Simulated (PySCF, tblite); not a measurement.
# C6H11GaS: geometry, infrared bands and NMR shifts

What infrared bands and NMR shifts should C6H11GaS (`[GaH2][CH2][C@H]1C=CSCC1`) show?

Computed with tblite 0.8.0 and PySCF 2.14.0, with density-fitted response routines of our own, on a single molecule in the gas phase. Atoms are numbered from 0 throughout.

## (1) Starting geometry

19 atoms, charge 0, multiplicity 1; geometry from: force field or distance geometry start.

Bonds of the start (Å): Ga0–C1 1.88, C1–C2 1.52, C2–C3 1.45, C3–C4 1.32, C4–S5 1.81, S5–C6 1.84, C6–C7 1.48, C7–C2 1.49, Ga0–H8 1.64, Ga0–H9 1.66, C1–H10 1.10, C1–H11 1.14, C2–H12 1.11, C3–H13 1.11, C4–H14 1.09, C6–H15 1.10, C6–H16 1.11, C7–H17 1.13, C7–H18 1.12.

## (2) Relaxing the molecule with GFN2-xTB

The job: settings as JSON, then the geometry in Å.

```
{"job": {"kind": "relax", "xc": "GFN2-xTB", "basis": "xTB"}, "charge": 0, "multiplicity": 1}
Ga     2.198000     1.052000     0.052900
C      1.226500    -0.334300    -0.758700
C     -0.175300    -0.839600    -0.440000
C     -0.147000    -1.246700     0.953000
C     -0.949900    -0.836700     1.920800
S     -2.255400     0.363500     1.564100
C     -1.587200     1.218500     0.076900
C     -1.232600     0.121600    -0.856200
H      2.576700     2.449400    -0.714500
H      3.799900     0.638200     0.204800
H      1.359300    -0.217000    -1.841700
H      1.866500    -1.228500    -0.462700
H     -0.300800    -1.761300    -1.045100
H      0.631900    -1.989400     1.242600
H     -0.857300    -1.189000     2.943200
H     -2.370000     1.874700    -0.337100
H     -0.678800     1.760400     0.410100
H     -0.945900     0.618000    -1.826300
H     -2.168600    -0.444600    -1.093500
```

Launch:

```console
$ OMP_NUM_THREADS=1 python probes_run.py task.json out
```

One launch serves the whole session: the jobs run in the order shown.

Output:

```text
step      E/eV     max force
  0    -620.38132    3.257
  1    -620.75620    1.794
  2    -620.89394    0.984
  3    -621.01104    0.898
  4    -621.09889    1.046
  5    -621.18305    1.023
  6    -621.24883    0.597
  7    -621.28253    0.558
  8    -621.30807    0.436
  9    -621.32477    0.330
 10    -621.34078    0.361
 11    -621.35647    0.374
 12    -621.37299    0.387
 13    -621.39003    0.373
 14    -621.40536    0.310
 15    -621.41715    0.285
 16    -621.42587    0.317
 17    -621.43302    0.251
 18    -621.44096    0.252
 19    -621.44977    0.207
 20    -621.45888    0.216
 21    -621.46818    0.233
 22    -621.47721    0.230
 23    -621.48522    0.197
 24    -621.49257    0.217
 25    -621.50089    0.215
 26    -621.51168    0.290
 27    -621.52379    0.289
 28    -621.53441    0.220
 29    -621.54327    0.246
 30    -621.55213    0.222
 31    -621.56071    0.243
 32    -621.56744    0.159
 33    -621.57216    0.155
 34    -621.57605    0.162
 35    -621.58009    0.163
 36    -621.58401    0.139
 37    -621.58702    0.100
 38    -621.58912    0.086
 39    -621.59073    0.084
 40    -621.59205    0.072
 41    -621.59309    0.072
 42    -621.59404    0.064
 43    -621.59510    0.079
 44    -621.59629    0.079
 45    -621.59732    0.066
 46    -621.59809    0.064
 47    -621.59871    0.058
 48    -621.59938    0.066
 49    -621.60009    0.064
 50    -621.60079    0.067
 51    -621.60153    0.077
 52    -621.60239    0.073
 53    -621.60335    0.070
 54    -621.60429    0.061
 55    -621.60517    0.067
 56    -621.60619    0.073
 57    -621.60769    0.090
 58    -621.60984    0.121
 59    -621.61234    0.122
 60    -621.61488    0.118
 61    -621.61774    0.111
 62    -621.62088    0.150
 63    -621.62441    0.194
 64    -621.62827    0.175
 65    -621.63229    0.151
 66    -621.63667    0.157
 67    -621.64162    0.157
 68    -621.64272    0.401
 69    -621.64924    0.240
 70    -621.65608    0.218
 71    -621.66276    0.111
 72    -621.67299    0.238
 73    -621.67662    0.205
 74    -621.68082    0.136
 75    -621.68693    0.151
 76    -621.69030    0.155
 77    -621.69469    0.172
 78    -621.69895    0.143
 79    -621.70305    0.179
 80    -621.71118    0.192
 81    -621.72816    0.350
 82    -621.76226    0.693
 83    -621.80499    0.967
 84    -621.82127    1.003
 85    -621.87974    0.854
 86    -621.93815    0.775
 87    -621.97725    0.460
 88    -622.00573    0.323
 89    -622.02994    0.321
 90    -622.05289    0.342
 91    -622.06257    0.350
 92    -622.07373    0.277
 93    -622.09918    0.289
 94    -622.11389    0.400
 95    -622.13249    0.343
 96    -622.14949    0.246
 97    -622.16001    0.247
 98    -622.17214    0.264
 99    -622.18435    0.289
100    -622.19040    0.257
101    -622.19861    0.217
102    -622.20502    0.166
103    -622.20917    0.148
104    -622.21217    0.170
105    -622.21431    0.127
106    -622.21609    0.098
107    -622.21758    0.094
108    -622.21891    0.084
109    -622.22022    0.094
110    -622.22162    0.086
111    -622.22289    0.068
112    -622.22385    0.064
113    -622.22458    0.059
114    -622.22525    0.059
115    -622.22588    0.053
116    -622.22644    0.054
117    -622.22689    0.037
118    -622.22722    0.035
119    -622.22746    0.030
120    -622.22766    0.027
121    -622.22787    0.033
122    -622.22809    0.035
123    -622.22829    0.027
124    -622.22846    0.028
125    -622.22860    0.027
126    -622.22875    0.025
127    -622.22889    0.020
128    -622.22902    0.027
129    -622.22912    0.023
130    -622.22919    0.022
131    -622.22923    0.016
132    -622.22926    0.010
133    -622.22928    0.012
134    -622.22929    0.010
135    -622.22930    0.006
```

The steps of the relaxation: (not every step is listed)

```tsv
step	energy from step 0 (eV)	largest force (eV/Å)
0	0.0000	3.2567
1	-0.3749	1.7941
2	-0.5126	0.9841
3	-0.6297	0.8978
4	-0.7176	1.0464
5	-0.8017	1.0230
6	-0.8675	0.5967
7	-0.9012	0.5576
8	-0.9268	0.4365
20	-1.0776	0.2163
32	-1.1861	0.1586
44	-1.2150	0.0786
56	-1.2249	0.0725
68	-1.2614	0.4008
80	-1.3299	0.1924
92	-1.6924	0.2768
104	-1.8309	0.1704
116	-1.8451	0.0540
128	-1.8477	0.0269
130	-1.8479	0.0223
131	-1.8479	0.0161
132	-1.8479	0.0100
133	-1.8480	0.0124
134	-1.8480	0.0105
135	-1.8480	0.0065
```

Distances of close pairs at the start and the end, largest changes first:

```tsv
bond	before (Å)	after (Å)	change (Å)
Ga0–S5	4.753	2.498	-2.255
Ga0–C1	1.877	2.046	+0.169
Ga0–H9	1.661	1.557	-0.105
Ga0–H8	1.639	1.567	-0.072
C2–C7	1.488	1.538	+0.050
C2–C3	1.452	1.498	+0.047
C4–S5	1.809	1.766	-0.043
C1–H11	1.139	1.100	-0.039
```

The final coordinates are the input of the step that follows.

## (3) Harmonic vibrations with GFN2-xTB

The job: settings as JSON, then the geometry in Å.

```
{"job": {"kind": "ir", "xc": "GFN2-xTB", "basis": "xTB"}, "charge": 0, "multiplicity": 1}
Ga     1.751170     1.046507     0.459458
C      1.211766    -0.347918    -0.937131
C     -0.136406    -1.035030    -0.621939
C     -0.153657    -1.450717     0.817313
C     -0.330850    -0.566586     1.788084
S     -0.515977     1.166145     1.500272
C     -1.167426     1.254519    -0.216491
C     -1.332729    -0.101506    -0.872045
H      1.841720     2.552949     0.039233
H      2.621452     0.655893     1.689623
H      1.162048     0.067092    -1.954828
H      1.977386    -1.136065    -0.978838
H     -0.261095    -1.919178    -1.257999
H     -0.044369    -2.498188     1.059789
H     -0.357119    -0.806754     2.839129
H     -2.121773     1.775772    -0.142603
H     -0.463894     1.882058    -0.777455
H     -1.454045     0.059061    -1.946139
H     -2.236006    -0.588804    -0.494897
```

Output:

```text
mode    cm-1     km/mol
  1     104.8      0.02
  2     162.5      2.14
  3     204.9     20.80
  4     214.6     14.73
  5     249.6      7.97
  6     321.5      1.75
  7     370.9     37.65
  8     377.3     12.82
  9     425.7     22.13
 10     465.7     20.83
 11     488.3     10.57
 12     513.1     39.28
 13     556.3    316.29
 14     651.7      9.83
 15     660.5     81.48
 16     706.1      3.19
 17     727.7    145.06
 18     730.7    215.05
 19     767.1     20.85
 20     847.8      1.78
 21     854.6      0.90
 22     872.9     18.11
 23     967.8      8.11
 24     994.0      3.67
 25    1050.9      2.76
 26    1078.4      2.95
 27    1122.0      7.83
 28    1142.9      1.66
 29    1164.4      9.10
 30    1183.5      5.61
 31    1192.1      1.32
 32    1256.0      8.90
 33    1264.5      6.57
 34    1290.9      3.58
 35    1322.3      2.55
 36    1342.0      0.34
 37    1436.8      3.74
 38    1456.1      1.06
 39    1475.1      2.10
 40    1623.3    197.28
 41    1653.6     10.75
 42    1695.4    509.74
 43    2862.0     47.56
 44    2886.1     20.56
 45    2889.6      8.30
 46    2913.5     66.08
 47    2963.1     30.05
 48    2972.3     25.31
 49    2993.4     10.70
 50    3062.7     11.69
 51    3087.4      7.88
```

The strongest bands and the atoms that carry them (share of the mass-weighted mode):

```tsv
cm⁻¹	km/mol	atoms
556	316.3	H8 38 %, H9 28 %, C1 11 %
660	81.5	C1 24 %, H10 23 %, H11 18 %
728	145.1	H9 27 %, H8 25 %, H14 16 %
731	215.1	H8 27 %, H9 18 %, H14 14 %, H13 10 %
1623	197.3	H8 82 %, H9 16 %
1695	509.7	H9 82 %, H8 16 %
2862	47.6	H10 69 %, H11 22 %
2914	66.1	H12 90 %
```

## (4) Nuclear shieldings: PBE0/pcSseg-1

Same as in step 3 but for these lines:

```diff
@@ -1,2 +1,2 @@
-{"job": {"kind": "ir", "xc": "GFN2-xTB", "basis": "xTB"}, "charge": 0, "multiplicity": 1}
+{"job": {"kind": "nmr", "xc": "PBE0", "basis": "pcSseg-1"}, "charge": 0, "multiplicity": 1}
 Ga     1.751170     1.046507     0.459458
```

Method: GIAO PBE0/pcSseg-1 NMR shielding, non-relativistic, gas phase.

Output:

```text
coarse grid: 72008 points
cycle   1  E = -2557.2530841687  dE =  5.122e-01  |g| = 9.838e-01  |ddm| = 4.190e+00
cycle   2  E = -2557.1900669326  dE =  6.302e-02  |g| = 1.145e+00  |ddm| = 1.214e+00
cycle   3  E = -2557.3416455491  dE = -1.516e-01  |g| = 1.410e-01  |ddm| = 8.459e-01
cycle   4  E = -2557.3453812813  dE = -3.736e-03  |g| = 7.934e-02  |ddm| = 2.246e-01
cycle   5  E = -2557.3468755993  dE = -1.494e-03  |g| = 1.108e-02  |ddm| = 7.461e-02
cycle   6  E = -2557.3469060535  dE = -3.045e-05  |g| = 3.594e-03  |ddm| = 1.617e-02
cycle   7  E = -2557.3469089531  dE = -2.900e-06  |g| = 8.448e-04  |ddm| = 3.883e-03
final grid: 151376 points
cycle   8  E = -2557.3469166521  dE = -2.092e-07  |g| = 1.071e-03  |ddm| = 4.927e-03
cycle   9  E = -2557.3469164090  dE =  2.430e-07  |g| = 1.503e-03  |ddm| = 2.648e-03
cycle  10  E = -2557.3469169197  dE = -5.106e-07  |g| = 8.747e-05  |ddm| = 1.537e-03
cycle  11  E = -2557.3469169213  dE = -1.658e-09  |g| = 3.378e-05  |ddm| = 1.216e-04
cycle  12  E = -2557.3469169216  dE = -2.815e-10  |g| = 1.139e-05  |ddm| = 4.616e-05
converged SCF energy = -2557.3469169216

GIAO shielding tensors (ppm)
atom      isotropic    diamagn.    paramagn.     s11        s22        s33       span
  0 Ga    1410.229    2635.472   -1225.243   1360.643   1402.536   1467.509    106.866
  1 C      174.998     247.440     -72.442    157.610    173.103    194.281     36.671
  2 C      152.998     244.562     -91.564    137.045    148.358    173.590     36.545
  3 C       36.911     253.721    -216.810    -81.456     25.951    166.239    247.695
  4 C       63.926     258.217    -194.291    -45.631     83.612    153.797    199.428
  5 S      584.286    1056.107    -471.821    468.542    547.196    737.121    268.579
  6 C      154.630     250.742     -96.112    136.259    149.388    178.243     41.984
  7 C      154.899     245.061     -90.162    139.650    152.279    172.767     33.117
  8 H       26.775      28.155      -1.380     19.950     22.458     37.918     17.969
  9 H       27.274      28.108      -0.834     20.147     22.601     39.075     18.929
 10 H       30.957      30.170       0.787     26.128     28.091     38.652     12.524
 11 H       30.662      29.756       0.906     25.187     27.635     39.163     13.976
 12 H       28.485      30.798      -2.313     24.035     25.219     36.200     12.164
 13 H       24.647      30.752      -6.105     22.331     25.458     26.152      3.822
 14 H       25.757      30.451      -4.694     21.702     25.733     29.836      8.134
 15 H       28.821      29.126      -0.305     22.392     26.372     37.698     15.305
 16 H       28.657      29.756      -1.099     23.763     28.150     34.059     10.295
 17 H       29.778      29.442       0.335     25.107     26.811     37.415     12.308
 18 H       30.452      29.799       0.653     25.091     27.516     38.749     13.658
```

It took 58 s on 1 thread of Arm Neoverse V1, shared host; peak memory 1.1 GiB.

Shifts follow as δ = σ(reference) − σ, with reference shieldings (ppm) from runs at the same level and on the same kind of geometry: 1H TMS 31.72, 13C TMS 186.9, 33S CS2 504. The references are single molecules in the gas phase. Atoms listed in one row are averaged.

```tsv
atoms	environment	σ (ppm)	δ (ppm)
C3	alkene CH	36.9	150.0
C4	alkene CH	63.9	123.0
C2	allylic sp3 CH	153.0	33.9
C6	sp3 CH2 bonded to S	154.6	32.3
C7	sp3 CH2 in a ring	154.9	32.0
C1	sp3 CH2 bonded to Ga	175.0	11.9
H13	hydrogen on an alkene CH	24.65	7.07
H14	hydrogen on an alkene CH	25.76	5.96
H8, H9		27.02	4.69
H12	hydrogen on an allylic sp3 CH	28.48	3.23
H16	hydrogen on an sp3 CH2 bonded to S	28.66	3.06
H15	hydrogen on an sp3 CH2 bonded to S	28.82	2.90
H17	hydrogen on an sp3 CH2 in a ring	29.78	1.94
H18	hydrogen on an sp3 CH2 in a ring	30.45	1.27
H11	hydrogen on an sp3 CH2 bonded to Ga	30.66	1.06
H10	hydrogen on an sp3 CH2 bonded to Ga	30.96	0.76
Ga0		1410	–
S5		584	-81
```

Charges from the same density, by scheme (e):

```tsv
atoms	Mulliken	IAO	Hirshfeld	ESP fit
Ga0	0.39	0.31	0.25	0.61
C1	-0.48	-0.54	-0.19	-0.51
C2	-0.33	-0.10	-0.03	0.61
C3	0.00	-0.14	-0.03	-0.55
C4	-0.25	-0.29	-0.07	-0.05
S5	0.04	0.29	0.14	-0.15
C6	-0.33	-0.33	-0.06	0.23
C7	-0.10	-0.26	-0.07	-0.53
```

Mayer bond orders: Ga0–C1 0.80, C1–C2 1.00, C2–C3 1.01, C3–C4 1.83, C4–S5 1.01, S5–C6 0.93, C6–C7 1.01, C7–C2 1.01.

Ring of atoms C2, C3, C4, S5, C6, C7: NICS(0) -5.1, NICS(1) -5.2, NICS(1)zz -9.1 ppm (means of both faces).

The two faces differ (NICS(1)zz -4.5 and -13.7 ppm).

## (5) Outcome

```
                                                              quantity                                                           value
                             strongest single infrared mode (GFN2-xTB)                                           1695 cm⁻¹, 510 km/mol
                                          zero-point energy (GFN2-xTB)                                                   90.9 kcal/mol
                                13C shifts against TMS (PBE0/pcSseg-1)                        150.0, 123.0, 33.9, 32.3, 32.0, 11.9 ppm
1H shifts against TMS (PBE0/pcSseg-1, means over atoms taken as alike)  7.07, 5.96, 4.69, 3.23, 3.06, 2.90, 1.94, 1.27, 1.06, 0.76 ppm
                                33S shifts against CS2 (PBE0/pcSseg-1)                                                         -81 ppm
                                      shieldings of Ga (PBE0/pcSseg-1)                                                  Ga0 1410.2 ppm
```

The optimisation took 135 steps and gained 1.848 eV; among the close pairs (by a distance rule), Ga0–S5 changed most, from 4.753 to 2.498 Å. All 51 modes are real, so the xTB geometry is a minimum. The strongest single mode, at 1695 cm⁻¹, moves mainly H9. Unscaled tight-binding wavenumbers are off by several per cent, some by more. Its intensities can rank the bands wrongly. At PBE0/pcSseg-1: The largest span, 269 ppm, is at S5, where the paramagnetic term is -472 ppm. Spin-orbit coupling is left out, which matters for shieldings and couplings at and beside the heavy atoms.
